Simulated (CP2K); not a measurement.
# CH3NO2Si (SMILES N[SiH]1OC1=O) at PM3

Aim: the vertical electron affinity of CH3NO2Si at PM3, from 2 runs. 

The calculation is run with CP2K 2026.2.

## 1. The molecule

CH3NO2Si has 8 atoms, charge 0, and is taken as a singlet. As SMILES, `N[SiH]1OC1=O`. Geometry: relaxed at GFN2-xTB. This is one conformer, not always the lowest.

Bond lengths: N1–Si2 1.705 Å, Si2–O3 1.854 Å, Si2–C4 1.858 Å, O3–C4 1.294 Å, C4–O5 1.184 Å, N1–H6 1.008 Å, N1–H7 1.009 Å, Si2–H8 1.440 Å. Some angles: N1–Si2–O3 112.7°, N1–Si2–C4 121.8°, O3–Si2–C4 40.8°, Si2–O3–C4 69.8°, Si2–C4–O3 69.4°, Si2–C4–O5 152.2°, O3–C4–O5 138.4°, N1–Si2–H8 114.1°, O3–Si2–H8 101.3°, C4–Si2–H8 120.9°.

## 2. The energy at PM3

Input file molecule.xyz:

```xyz
8

N     -0.919640     0.294060     1.178510
Si     0.353480    -0.440600     0.314050
O      1.024930     0.643260    -1.031320
C      0.435220    -0.389340    -1.541490
O      0.183940    -0.825760    -2.612690
H     -1.866870     0.296870     0.832630
H     -0.747510     1.100960     1.759780
H      1.536450    -0.679450     1.100520
```

Input file job.inp:

```
&force_eval
  method QUICKSTEP
  &dft
    &qs
      method PM3
      eps_default 1.0E-10
      &se
        &coulomb
          cutoff [angstrom] 50
          rc_range [angstrom] 0
        &end coulomb
        &exchange
          cutoff [angstrom] 50
          rc_range [angstrom] 0
        &end exchange
      &end se
    &end qs
    &poisson
      periodic NONE
      poisson_solver ANALYTIC
    &end poisson
    &scf
      scf_guess ATOMIC
      eps_scf 1.0E-06
      max_scf 80
      added_mos 4
      &diagonalization
        algorithm STANDARD
      &end diagonalization
      &mixing
        method DIRECT_P_MIXING
        alpha 0.4
      &end mixing
    &end scf
    &print
      &moments
        periodic F
        reference COM
        max_moment 1
      &end moments
      &mo ON
        energies T
        occupation_numbers T
        ndigits 6
        &each
          qs_scf 0
        &end each
        add_last NUMERIC
      &end mo
      &hirshfeld OFF
      &end hirshfeld
    &end print
  &end dft
  &subsys
    &cell
      abc 11.4 9.9 12.4
      periodic NONE
    &end cell
    &topology
      coord_file_name molecule.xyz
      coord_file_format XYZ
      &center_coordinates
      &end center_coordinates
    &end topology
  &end subsys
&end force_eval
&global
  project_name job
  run_type ENERGY
  print_level MEDIUM
&end global
```

On the command line:

```bash
OMP_NUM_THREADS=1 cp2k.psmp -i job.inp > job.out 2>&1
```

Standard output:

```text
CP2K| version string:                                       CP2K version 2026.2
[...]
 GLOBAL| Method name                                                        CP2K
[...]
 GLOBAL| Run type                                                         ENERGY
[...]
                             - Atoms:                                          8
[...]
                             - Spherical basis functions:                     23
[...]
 Number of electrons:                                                         28
[...]
     1 P_Mix/Diag. 0.40E+00    0.0     0.78432687       -29.9693039438 -3.00E+01
[...]
    18 DIIS/Diag.  0.25E-06    0.0     0.00000089       -36.2562855281 -1.94E-11
  *** SCF run converged in    18 steps ***
  Core-core repulsion energy [eV]:                           1808.21304671485177
  Core Hamiltonian energy [eV]:                             -1593.06350608072535
  Two-electron integral energy [eV]:                        -2403.46648670582908
  Electronic energy [eV]:                                   -2794.79674943363989
  Total energy [eV]:                                         -986.58370271878800
  Atomic reference energy [eV]:                               983.49066606300971
  Heat of formation [kcal/mol]:                               -71.32712539762659
[...]
 SE_DIPOLE| Moment [Debye]          1.17490157      -0.43389197      -3.36008068
 SE_DIPOLE| Derivative [a.u.]       0.00000000       0.00000000       0.00000000
 ENERGY| Total FORCE_EVAL ( QS ) energy [hartree]            -36.256285528127634
[...]
```

Wall time 0.22 s (1 thread of Arm Neoverse V2, shared host).

## 3. The doublet anion, same level

molecule.xyz is that of step 2.

Input file mol.inp:

```
&GLOBAL
 PROJECT mol
 RUN_TYPE ENERGY
 PRINT_LEVEL MEDIUM
&END GLOBAL

&FORCE_EVAL
 METHOD Quickstep
 &DFT
  CHARGE -1
  MULTIPLICITY 2
  UKS T
  &QS
   METHOD PM3
   EPS_DEFAULT 1.0E-10
   &SE
    &COULOMB
     CUTOFF [angstrom] 50
     RC_RANGE [angstrom] 0
    &END COULOMB
    &EXCHANGE
     CUTOFF [angstrom] 50
     RC_RANGE [angstrom] 0
    &END EXCHANGE
   &END SE
  &END QS
  &POISSON
   PERIODIC NONE
   POISSON_SOLVER ANALYTIC
  &END POISSON
  &SCF
   SCF_GUESS ATOMIC
   EPS_SCF 1.0E-06
   MAX_SCF 80
   &DIAGONALIZATION
    ALGORITHM STANDARD
   &END DIAGONALIZATION
   &MIXING
    METHOD DIRECT_P_MIXING
    ALPHA 0.4
   &END MIXING
  &END SCF
  &PRINT
   &MOMENTS
    PERIODIC F
    REFERENCE COM
    MAX_MOMENT 1
   &END MOMENTS
   &MO ON
    ENERGIES T
    OCCUPATION_NUMBERS T
    NDIGITS 6
    &EACH
     QS_SCF 0
    &END EACH
    ADD_LAST NUMERIC
   &END MO
   &HIRSHFELD OFF
   &END HIRSHFELD
  &END PRINT
 &END DFT
 &SUBSYS
  &CELL
   ABC 11.4 9.9 12.4
   PERIODIC NONE
  &END CELL
  &TOPOLOGY
   COORD_FILE_NAME molecule.xyz
   COORD_FILE_FORMAT XYZ
   &CENTER_COORDINATES
   &END CENTER_COORDINATES
  &END TOPOLOGY
 &END SUBSYS
&END FORCE_EVAL
```

On the command line:

```bash
OMP_NUM_THREADS=1 cp2k.psmp -i mol.inp -o mol.out
```

Standard output:

```text
CP2K| version string:                                       CP2K version 2026.2
[...]
 GLOBAL| Method name                                                        CP2K
[...]
 GLOBAL| Run type                                                         ENERGY
[...]
                             - Atoms:                                          8
[...]
                             - Spherical basis functions:                     23
[...]
 Number of electrons:                                                         15
[...]
     1 P_Mix/Diag. 0.40E+00    0.0     0.39971762       -30.2427143178 -3.02E+01
[...]
    27 DIIS/Diag.  0.13E-06    0.0     0.00000074       -36.3031987019  3.42E-12
  *** SCF run converged in    27 steps ***
  Core-core repulsion energy [eV]:                           1808.21304671485177
  Core Hamiltonian energy [eV]:                             -1622.42303349578287
  Two-electron integral energy [eV]:                        -2347.30057663443222
  Electronic energy [eV]:                                   -2796.07332181299898
  Total energy [eV]:                                         -987.86027509814710
  Atomic reference energy [eV]:                               983.49066606300971
  Heat of formation [kcal/mol]:                              -100.76558614512224
[...]
 SE_DIPOLE| Moment [Debye]          0.65277380      -3.07435109      -1.56652064
 SE_DIPOLE| Derivative [a.u.]       0.00000000       0.00000000       0.00000000
 ENERGY| Total FORCE_EVAL ( QS ) energy [hartree]            -36.303198701896690
[...]
```

Run time: 0.24 s. Hardware: 1 thread of Arm Neoverse V2, shared host.

## 4. What came out

Level: PM3.

| quantity | value |
| --- | --- |
| singlet CH3NO2Si: total energy | -36.25629 Eh |
| singlet CH3NO2Si: dipole moment | 3.59 D |
| singlet CH3NO2Si: HOMO energy | -8.66 eV |
| singlet CH3NO2Si: LUMO energy | -0.97 eV |
| singlet CH3NO2Si: HOMO–LUMO gap | 7.68 eV |
| singlet CH3NO2Si: heat of formation | -71.3 kcal/mol |
| doublet anion: total energy | -36.30320 Eh |
| doublet anion: HOMO energy (highest over α and β) | -1.46 eV |
| doublet anion: heat of formation | -100.8 kcal/mol |
| vertical electron affinity (to the doublet anion) | 1.277 eV |

In words: At fixed nuclei the extra electron is bound by 1.28 eV (29 kcal/mol). A minimal valence basis can't be trusted even for the sign of an electron affinity.
